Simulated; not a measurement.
**BLYP/def2-SVP run of CH3NOSSi (SMILES [H]/N=C1/S[SiH]1O)**

What is the vertical singlet–triplet gap of CH3NOSSi at BLYP/def2-SVP? 

The results are computed with an electronic-structure code.

93 further runs of the same task are left out: 93 set aside as unsound or not needed. Runs told in other sessions of the task aren't counted.

### Step 1. The structure to begin with

CH3NOSSi: 8 atoms, total charge 0, spin state singlet. As SMILES, `[H]/N=C1/S[SiH]1O`. Geometry: relaxed at PBE0-D4/def2-TZVP. This is one conformer, not always the lowest.

Bond lengths: N1–C2 1.252 Å, C2–S3 1.831 Å, C2–Si4 1.825 Å, S3–Si4 2.100 Å, Si4–O5 1.628 Å, N1–H6 1.020 Å, Si4–H7 1.472 Å, O5–H8 0.960 Å. Some angles: N1–C2–S3 127.6°, N1–C2–Si4 162.3°, S3–C2–Si4 70.1°, C2–S3–Si4 54.8°, C2–Si4–S3 55.1°, C2–Si4–O5 124.0°, S3–Si4–O5 121.8°, C2–N1–H6 110.6°, C2–Si4–H7 122.3°, S3–Si4–H7 120.6°.

### Step 2. The energy at BLYP/def2-SVP

job.yaml

```yaml
crystal:
  periodic: [false, false, false]
  atoms:
    - {symbol: N, position_ang: [0.190900, 1.673800, 1.393300]}
    - {symbol: C, position_ang: [0.219800, 0.565600, 0.811600]}
    - {symbol: S, position_ang: [-0.007900, -1.092800, 1.554500]}
    - {symbol: Si, position_ang: [0.323000, -0.715300, -0.484600]}
    - {symbol: O, position_ang: [-0.831600, -0.972800, -1.603400]}
    - {symbol: H, position_ang: [0.347300, 2.431900, 0.729100]}
    - {symbol: H, position_ang: [1.597600, -1.091500, -1.118200]}
    - {symbol: H, position_ang: [-1.746800, -0.856000, -1.337900]}
basis:
  gaussian:
    orbitals: def2-SVP
hamiltonian:
  xc: {name: BLYP}
accuracy: high
output: {orbitals: {seedname: orbitals}}
```

Launch:

```console
dft run job.yaml --threads 1 --pin off --max-ram 2610MiB --events-out events.jsonl --progress --plain --runs-dir runs
```

What it wrote:

```text
Warning: RAYON_NUM_THREADS=1 ignored (pool sized by the plan → 1); use --threads N
Functional definition: BLYP
  name "BLYP"
  parameter beta = 0.0042
  parameter a = 0.04918
  parameter b = 0.132
  parameter c = 0.2533
  parameter d = 0.349
  exchange = b88_x(beta = beta)
  correlation = lyp_c(a = a, b = b, c = c, d = d)
2023 factors; integrals over basis functions are off by at most 5.1e-8 eV
mean field evaluation 1: about -23309.1992 eV, gradient 8.7e1 eV
mean field evaluation 2: about -23167.9629 eV, gradient 2.1e2 eV
mean field evaluation 4: about -23323.1930 eV, gradient 3.2e1 eV
mean field evaluation 8: about -23325.4220 eV, gradient 4.4e-1 eV
mean field evaluation 16: about -23325.4154 eV, gradient 4.6e-4 eV
mean field -23325.41539822 eV, -857.1932053501 hartree, gradient 3.8e-8 eV, S^2 0.000000; 0 other end points of the search recorded, 0 dependent functions left out
reference -23325.41545117 eV, -857.1932072960 hartree; 27, 27 occupied and 66, 66 virtual orbitals, 2023 factors
Total energy: -23325.41545117 eV, -857.1932072960 hartree
```

It took 7.2 s on 1 thread of Arm Neoverse V2, shared host; peak memory 0.24 GiB.

### Step 3. The triplet, same level

molecule.yaml

```yaml
crystal:
  periodic: [false, false, false]
  atoms:
    - {symbol: "N", position_ang: [0.190900, 1.673800, 1.393300]}
    - {symbol: C, position_ang: [0.219800, 0.565600, 0.811600]}
    - {symbol: S, position_ang: [-0.007900, -1.092800, 1.554500]}
    - {symbol: Si, position_ang: [0.323000, -0.715300, -0.484600]}
    - {symbol: O, position_ang: [-0.831600, -0.972800, -1.603400]}
    - {symbol: H, position_ang: [0.347300, 2.431900, 0.729100]}
    - {symbol: H, position_ang: [1.597600, -1.091500, -1.118200]}
    - {symbol: H, position_ang: [-1.746800, -0.856000, -1.337900]}
basis:
  gaussian:
    orbitals: def2-SVP
accuracy: high
magnetization:
  spin_polarized: true
  initial_magnetization: 2
hamiltonian:
  xc: {name: BLYP}
output:
  orbitals: {seedname: orbitals}
```

Launch:

```console
dft run molecule.yaml --threads 1 --pin off --max-ram 2610MiB --events-out events.jsonl --progress --plain --runs-dir runs
```

What it wrote:

```text
Warning: RAYON_NUM_THREADS=1 ignored (pool sized by the plan → 1); use --threads N
Functional definition: BLYP
  name "BLYP"
  parameter beta = 0.0042
  parameter a = 0.04918
  parameter b = 0.132
  parameter c = 0.2533
  parameter d = 0.349
  exchange = b88_x(beta = beta)
  correlation = lyp_c(a = a, b = b, c = c, d = d)
2023 factors; integrals over basis functions are off by at most 5.1e-8 eV
mean field evaluation 1: about -23302.2336 eV, gradient 6.4e1 eV
mean field evaluation 2: about -23118.0983 eV, gradient 1.6e2 eV
mean field evaluation 4: about -23311.0724 eV, gradient 4.4e1 eV
mean field evaluation 8: about -23321.9542 eV, gradient 5.8e-1 eV
mean field evaluation 16: about -23321.9486 eV, gradient 2.1e-3 eV
mean field evaluation 32: about -23321.9486 eV, gradient 2.9e-8 eV
mean field -23321.94860906 eV, -857.0658031986 hartree, gradient 2.9e-8 eV, S^2 2.003285; 6 other end points of the search recorded, 0 dependent functions left out
reference -23321.94866170 eV, -857.0658051329 hartree; 28, 26 occupied and 65, 67 virtual orbitals, 2023 factors
Total energy: -23321.94866170 eV, -857.0658051329 hartree
```

Run time: 17 s. Hardware: 1 thread of Arm Neoverse V2, shared host; peak memory 0.31 GiB.

### Step 4. Results

Level: BLYP/def2-SVP.

```
                                        quantity          value
                           singlet: total energy  -857.19321 Eh
                            singlet: HOMO energy       -5.28 eV
                            singlet: LUMO energy       -1.54 eV
                          singlet: HOMO–LUMO gap        3.75 eV
                           triplet: total energy  -857.06581 Eh
     triplet: HOMO energy (highest over α and β)       -1.86 eV
                                   triplet: ⟨S²⟩          2.003
vertical energy of the triplet above the singlet       3.467 eV
```

In words: At this shape the triplet lies 3.47 eV (80 kcal/mol) above the singlet.
